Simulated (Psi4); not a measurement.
**CdH2O2 (Cd(OH)2): r2SCAN/def2-TZVP (core potential, sweep point 3)**

Aim: the energy change on altering one bond length of CdH2O2 (Cd(OH)2) at r2SCAN/def2-TZVP (core potential, sweep point 3), from 2 runs. Input form: a Python script.

Program for the calculation: Psi4 1.11.

## Step 1: The structure to begin with

CdH2O2: 5 atoms, total charge 0, spin state singlet. SMILES: `[OH][Cd][OH]`. Geometry: a GFN1-xTB relaxation, a rough one for these elements and not checked as a minimum.

Bond lengths: Cd1–O2 1.912 Å, Cd1–O4 1.913 Å, O2–H3 0.960 Å, O4–H5 0.960 Å. Angles: O2–Cd1–O4 178.8°, Cd1–O2–H3 109.7°, Cd1–O4–H5 110.0°.

## Step 2: A single-point energy at r2SCAN/def2-TZVP (core potential, sweep point 3)

The input, calc.py:

```python
import psi4

psi4.set_memory('1600 MB')
psi4.set_num_threads(1)
psi4.set_output_file('psi4.out', False)

mol = psi4.geometry("""
Cd     0.014030    -0.008910     0.004050
O      0.012050     0.026000     1.916220
H     -0.384340     0.844150     2.224620
O     -0.022050    -0.026980    -1.908260
H      0.380310    -0.834250    -2.236630
symmetry c1
""")

options = {'basis': 'def2-TZVP', 'reference': 'rks', 'puream': True, 'scf_type': 'pk', 'dft_radial_points': 99, 'dft_spherical_points': 590}
psi4.set_options(options)

energy_value = psi4.energy("r2scan")
print('E =', round(energy_value, 9))
```

Command:

```sh
$ python calc.py
```

psi4.out:

```text
[...]
    !!!  WARNING: ECP capability is in beta. Please check occupations closely.  !!!
[...]
  Running in c1 symmetry.
[...]
  Nuclear repulsion =  117.082884707559430
[...]
  Multiplicity = 1
[...]
  Nalpha       = 19
  Nbeta        = 19
[...]
    Number of basis functions: 114
[...]
   @RKS iter   1:  -318.92676579003432   -4.85147e-01   1.05152e-02 DIIS/ADIIS
[...]
   @RKS iter  10:  -319.47017337076653   -1.29552e-08   3.64443e-07 DIIS
[...]
    Orbital Energies [Eh]
    ---------------------
    Doubly Occupied:
       1A    -18.932117     2A    -18.931874     3A     -4.127324
       4A     -2.642373     5A     -2.639486     6A     -2.637354
       7A     -0.925865     8A     -0.912790     9A     -0.532610
      10A     -0.497242    11A     -0.494352    12A     -0.490911
      13A     -0.490795    14A     -0.414441    15A     -0.372879
      16A     -0.290132    17A     -0.283015    18A     -0.266534
      19A     -0.240166
[...]
  @RKS Final Energy:  -319.47017337076653
   => Energetics <=
    Nuclear Repulsion Energy =            117.0828847075594297
    One-Electron Energy =                -739.5008483870933560
    Two-Electron Energy =                 336.3812188251688440
    DFT Exchange-Correlation Energy =     -33.4334285164014133
    Empirical Dispersion Energy =           0.0000000000000000
    VV10 Nonlocal Energy =                  0.0000000000000000
    Total Energy =                       -319.4701733707665312
[...]
 Multipole Moments:
 ------------------------------------------------------------------------------------
     Multipole            Electronic (a.u.)      Nuclear  (a.u.)        Total (a.u.)
 ------------------------------------------------------------------------------------
 L = 1.  Multiply by 2.5417464519 to convert [e a0] to [Debye]
 Dipole X            :          0.3523410           -0.3247681            0.0275730
 Dipole Y            :         -0.1694851            0.1626325           -0.0068526
 Dipole Z            :          0.0157633           -0.0291919           -0.0134287
 Magnitude           :                                                    0.0314254
[...]
```

The script printed:

```text
E = -319.470173371
```

It took 52 s on 1 thread of Intel Xeon Platinum 8259CL at 2.50GHz (Skylake/Cascade Lake), shared host; peak memory 0.66 GiB.

## Step 3: The distorted shape

The input, run.py:

```python
import psi4

psi4.set_memory(1600000000)
psi4.set_num_threads(1)
psi4.set_output_file('psi4.out', False)

mol = psi4.geometry("""
0 1
Cd     0.015614    -0.036838    -1.525705
O      0.012050     0.026000     1.916220
H     -0.384340     0.844150     2.224620
O     -0.020466    -0.054908    -3.438015
H      0.381894    -0.862178    -3.766385
symmetry c1
""")

options = {'basis': 'def2-TZVP', 'puream': True, 'scf_type': 'pk', 'dft_radial_points': 99, 'dft_spherical_points': 590}
psi4.set_options(options)

energy_value, wavefunction = psi4.energy("r2scan", return_wfn=True)
print(f'total energy {energy_value:.8f} hartree = {energy_value * 27.211386:.5f} eV')
```

Command:

```sh
$ python run.py
```

psi4.out:

```text
[...]
    !!!  WARNING: ECP capability is in beta. Please check occupations closely.  !!!
[...]
  Running in c1 symmetry.
[...]
  Nuclear repulsion =   92.674452381686635
[...]
  Multiplicity = 1
[...]
  Nalpha       = 19
  Nbeta        = 19
[...]
    Number of basis functions: 114
[...]
   @RKS iter   1:  -318.61873266674598   -4.68457e-01   1.13520e-02 DIIS/ADIIS
[...]
   @RKS iter  16:  -319.34541348257625   -3.34307e-08   2.23562e-07 DIIS
[...]
    Orbital Energies [Eh]
    ---------------------
    Doubly Occupied:
       1A    -18.969087     2A    -18.897879     3A     -4.165202
       4A     -2.679912     5A     -2.678421     6A     -2.675266
       7A     -0.954269     8A     -0.850614     9A     -0.551634
      10A     -0.530360    11A     -0.529435    12A     -0.529112
      13A     -0.528447    14A     -0.422044    15A     -0.338813
      16A     -0.323627    17A     -0.287303    18A     -0.221537
      19A     -0.196422
[...]
  @RKS Final Energy:  -319.34541348257625
   => Energetics <=
    Nuclear Repulsion Energy =             92.6744523816866348
    One-Electron Energy =                -690.1056318894509332
    Two-Electron Energy =                 311.3834655958698363
    DFT Exchange-Correlation Energy =     -33.2976995706817434
    Empirical Dispersion Energy =           0.0000000000000000
    VV10 Nonlocal Energy =                  0.0000000000000000
    Total Energy =                       -319.3454134825762480
[...]
 Multipole Moments:
 ------------------------------------------------------------------------------------
     Multipole            Electronic (a.u.)      Nuclear  (a.u.)        Total (a.u.)
 ------------------------------------------------------------------------------------
 L = 1.  Multiply by 2.5417464519 to convert [e a0] to [Debye]
 Dipole X            :          0.3608807           -0.3386324            0.0222483
 Dipole Y            :         -0.4326654            0.4070785           -0.0255869
 Dipole Z            :        -14.7945483           13.3603289           -1.4342194
 Magnitude           :                                                    1.4346201
[...]
```

The script printed:

```text
total energy -319.34541348 hartree = -8689.83131 eV
```

Run time: 75 s. Hardware: 1 thread of Intel Xeon Platinum 8259CL at 2.50GHz (Skylake/Cascade Lake), shared host; peak memory 0.67 GiB.

## Step 4: What came out

Level: r2SCAN/def2-TZVP (core potential, sweep point 3).

| quantity | value |
| --- | --- |
| first shape: total energy | -319.47017 Eh |
| first shape: dipole moment | 0.08 D |
| first shape: HOMO energy | -6.54 eV |
| first shape: LUMO energy | -1.73 eV |
| first shape: HOMO–LUMO gap | 4.80 eV |
| distorted shape: total energy | -319.34541 Eh |
| distorted shape: dipole moment | 3.65 D |
| distorted shape: HOMO energy | -5.34 eV |
| distorted shape: LUMO energy | -4.85 eV |
| distorted shape: HOMO–LUMO gap | 0.49 eV |
| energy change with the Cd1–O2 bond stretched from 1.912 to 3.443 Å | 3.395 eV |

What this shows: One bond (distorted shape) is far stretched, which a spin-restricted single reference describes badly; a broken-symmetry solution may lie lower. With the Cd1–O2 bond stretched from 1.912 to 3.443 Å the energy rises by 3.39 eV (328 kJ/mol). The first shape isn't relaxed at this level, so the change isn't measured from a minimum. A restricted reference can't describe the breaking bond well at this length.
